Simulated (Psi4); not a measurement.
# Si2H5OF (SMILES O[SiH](F)[SiH3]) at r2SCAN/6-31G(d) (spherical functions)

Aim: the vertical singlet–triplet gap of Si2H5OF at r2SCAN/6-31G* (spherical functions), from 2 runs. 

The results are computed with Psi4 1.11.

## (1) The system as given

The species is Si2H5OF (9 atoms), meant as a singlet with charge 0. SMILES: `O[SiH](F)[SiH3]`. The coordinates come from a PBE0-D4/def2-TZVP relaxation. This is one conformer, not always the lowest.

Bond lengths: O1–Si2 1.636 Å, Si2–F3 1.603 Å, Si2–Si4 2.339 Å, O1–H5 0.959 Å, Si2–H6 1.488 Å, Si4–H7 1.487 Å, Si4–H8 1.487 Å, Si4–H9 1.486 Å. Some angles: O1–Si2–F3 110.2°, O1–Si2–Si4 106.9°, F3–Si2–Si4 109.3°, O1–Si2–H6 110.6°, F3–Si2–H6 105.0°, Si4–Si2–H6 114.9°, Si2–O1–H5 118.9°, Si2–Si4–H7 109.6°, Si2–Si4–H8 109.5°, Si2–Si4–H9 110.3°.

## (2) The energy at r2SCAN/6-31G(d) (spherical functions)

File calc.py:

```python
import psi4

psi4.set_memory(2200000000)
psi4.set_num_threads(1)
psi4.core.set_output_file('fh5osi2.out', False)

mol = psi4.geometry("""
0 1
O     -0.392500    -0.610800     1.768100
Si    -0.831500    -0.160600     0.257700
F     -1.775600     1.133800     0.319400
Si     1.135000     0.371100    -0.891700
H     -1.050500    -1.005600     2.343000
H     -1.664600    -1.215400    -0.380600
H      0.798700     0.860600    -2.255200
H      1.981700    -0.845200    -1.013900
H      1.887800     1.425600    -0.163800
symmetry c1
""")

psi4.set_options({
    'puream': True,
    'e_convergence': 1e-09,
    'd_convergence': 1e-08,
    'scf_type': 'pk',
    'dft_radial_points': 99,
    'dft_spherical_points': 590,
})

e = psi4.energy('r2scan/6-31G*')
print(f'r2scan/6-31G* energy: {e:.10f} Eh')
```

Command:

```sh
$ python calc.py
```

fh5osi2.out:

```text
[...]
  Running in c1 symmetry.
[...]
  Nuclear repulsion =  227.836453995710258
[...]
  Multiplicity = 1
[...]
  Nalpha       = 25
  Nbeta        = 25
[...]
    Number of basis functions: 74
[...]
   @RKS iter   1:  -756.76416944389143   -3.61129e-01   9.68346e-03 DIIS/ADIIS
[...]
   @RKS iter  12:  -756.96866375550906   -6.82121e-13   1.86255e-09 DIIS
[...]
    Orbital Energies [Eh]
    ---------------------
    Doubly Occupied:
       1A    -65.875207     2A    -65.808027     3A    -24.484144
       4A    -18.982418     5A     -5.248245     6A     -5.195606
       7A     -3.591887     8A     -3.589877     9A     -3.588077
      10A     -3.536587    11A     -3.536527    12A     -3.536283
      13A     -1.135143    14A     -0.982241    15A     -0.552021
      16A     -0.499657    17A     -0.464807    18A     -0.408554
      19A     -0.391490    20A     -0.366591    21A     -0.331198
      22A     -0.327852    23A     -0.322247    24A     -0.303161
      25A     -0.265157
[...]
  @RKS Final Energy:  -756.96866375550906
   => Energetics <=
    Nuclear Repulsion Energy =            227.8364539957102579
    One-Electron Energy =               -1502.8019654559975606
    Two-Electron Energy =                 580.7530319795911282
    DFT Exchange-Correlation Energy =     -62.7561842748127816
    Empirical Dispersion Energy =           0.0000000000000000
    VV10 Nonlocal Energy =                  0.0000000000000000
    Total Energy =                       -756.9686637555090556
[...]
 Multipole Moments:
 ------------------------------------------------------------------------------------
     Multipole            Electronic (a.u.)      Nuclear  (a.u.)        Total (a.u.)
 ------------------------------------------------------------------------------------
 L = 1.  Multiply by 2.5417464519 to convert [e a0] to [Debye]
 Dipole X            :         -4.8927105            4.6783237           -0.2143869
 Dipole Y            :          1.9142751           -2.4658251           -0.5515500
 Dipole Z            :          2.4824539           -2.2829391            0.1995147
 Magnitude           :                                                    0.6244800
[...]
```

On the terminal:

```text
r2scan/6-31G* energy: -756.9686637555 Eh
```

It took 23 s on 1 thread of AMD EPYC 9R45 (Zen 5), shared host; peak memory 1.3 GiB.

## (3) The triplet: energy and gradient at U-r2SCAN/6-31G(d) (spherical functions)

File input.json:

```json
{
  "schema_name": "qcschema_input",
  "schema_version": 1,
  "molecule": {
    "schema_name": "qcschema_molecule",
    "schema_version": 2,
    "symbols": ["O", "Si", "F", "Si", "H", "H", "H", "H", "H"],
    "geometry": [-0.7417175, -1.15424472, 3.34122476, -1.57130727, -0.30349002, 0.48698242, -3.35539771, 2.14257148, 0.60357852, 2.14483915, 0.70127736, -1.68506879, -1.98515729, -1.90030859, 4.42762831, -3.14563811, -2.29677313, -0.71922976, 1.50932426, 1.6262983, -4.26171036, 3.74487026, -1.59719652, -1.91599332, 3.56742498, 2.69399356, -0.30953714],
    "molecular_charge": 0,
    "molecular_multiplicity": 3,
    "fix_symmetry": "c1",
    "fix_com": true,
    "fix_orientation": true
  },
  "driver": "gradient",
  "model": {
    "method": "r2scan",
    "basis": "6-31G*"
  },
  "keywords": {
    "reference": "uks",
    "puream": true,
    "e_convergence": 1e-09,
    "d_convergence": 1e-08,
    "scf_type": "pk",
    "dft_radial_points": 99,
    "dft_spherical_points": 590,
    "maxiter": 100
  }
}
```

Command:

```sh
$ psi4 --qcschema input.json -n 1 --memory 2200MB
```

stdout:

```text
[...]
  Running in c1 symmetry.
[...]
  Nuclear repulsion =  227.836453994188162
[...]
  Multiplicity = 3
[...]
  Nalpha       = 26
  Nbeta        = 24
[...]
    Number of basis functions: 74
[...]
   @UKS iter   1:  -756.52205195097281   -1.19011e-01   9.71722e-03 DIIS/ADIIS
[...]
   @UKS iter  27:  -756.73543245148494   -5.68434e-13   4.06041e-09 DIIS
[...]
   @S^2 Observed:                2.004960855E+00
[...]
    Orbital Energies [Eh]
    ---------------------
    Alpha Occupied:
       1A    -65.912668     2A    -65.852721     3A    -24.513226
       4A    -18.991033     5A     -5.282563     6A     -5.234534
       7A     -3.627867     8A     -3.625106     9A     -3.621994
      10A     -3.581505    11A     -3.574275    12A     -3.572917
      13A     -1.161145    14A     -0.990346    15A     -0.587916
      16A     -0.521490    17A     -0.488375    18A     -0.440651
      19A     -0.418359    20A     -0.392649    21A     -0.351031
      22A     -0.346047    23A     -0.344312    24A     -0.323029
      25A     -0.311523    26A     -0.054401
    Alpha Virtual:
[...]
  @UKS Final Energy:  -756.73543245148494
   => Energetics <=
    Nuclear Repulsion Energy =            227.8364539941881617
    One-Electron Energy =               -1501.3755011269618080
    Two-Electron Energy =                 579.4746228418390501
    DFT Exchange-Correlation Energy =     -62.6710081605503362
    Empirical Dispersion Energy =           0.0000000000000000
    VV10 Nonlocal Energy =                  0.0000000000000000
    Total Energy =                       -756.7354324514849395
[...]
 Multipole Moments:
 ------------------------------------------------------------------------------------
     Multipole            Electronic (a.u.)      Nuclear  (a.u.)        Total (a.u.)
 ------------------------------------------------------------------------------------
 L = 1.  Multiply by 2.5417464519 to convert [e a0] to [Debye]
 Dipole X            :         24.2123218          -24.4120490           -0.1997272
 Dipole Y            :        -14.6271528           14.1442219           -0.4829309
 Dipole Z            :        -12.6549457           12.6099533           -0.0449924
 Magnitude           :                                                    0.5245355
[...]
  -Total Gradient:
     Atom            X                  Y                   Z
    ------   -----------------  -----------------  -----------------
       1       -0.021011358346    -0.005395114493     0.016488470992
       2        0.009231319155     0.007177930398    -0.002079622463
       3       -0.001248109397    -0.010334996720     0.004135823420
       4       -0.007186473070     0.008995016609    -0.004699203069
       5        0.017900837589     0.010453727662    -0.015176291471
       6        0.004216384438     0.011558123323    -0.002585215956
       7        0.001588760730    -0.011569611561     0.005993621623
       8        0.006736853933     0.005262156853    -0.004806063294
       9       -0.010239302046    -0.016144507893     0.002544231642
[...]
```

Run time: 81 s. Hardware: 1 thread of AMD EPYC 9R45 (Zen 5), shared host; peak memory 1.3 GiB.

## (4) Outcome

Level: r2SCAN/6-31G* (spherical functions).

| quantity | value |
| --- | --- |
| singlet: total energy | -756.96866 Eh |
| singlet: dipole moment | 1.59 D |
| singlet: HOMO energy | -7.22 eV |
| singlet: LUMO energy | -0.16 eV |
| singlet: HOMO–LUMO gap | 7.06 eV |
| triplet: total energy | -756.73543 Eh |
| triplet: dipole moment | 1.33 D |
| triplet: HOMO energy (highest over α and β) | -1.48 eV |
| triplet: ⟨S²⟩ | 2.005 |
| triplet: largest force on an atom | 1.401 eV/Å |
| vertical energy of the triplet above the singlet | 6.347 eV |

At this shape the triplet lies 6.35 eV (612 kJ/mol) above the singlet.
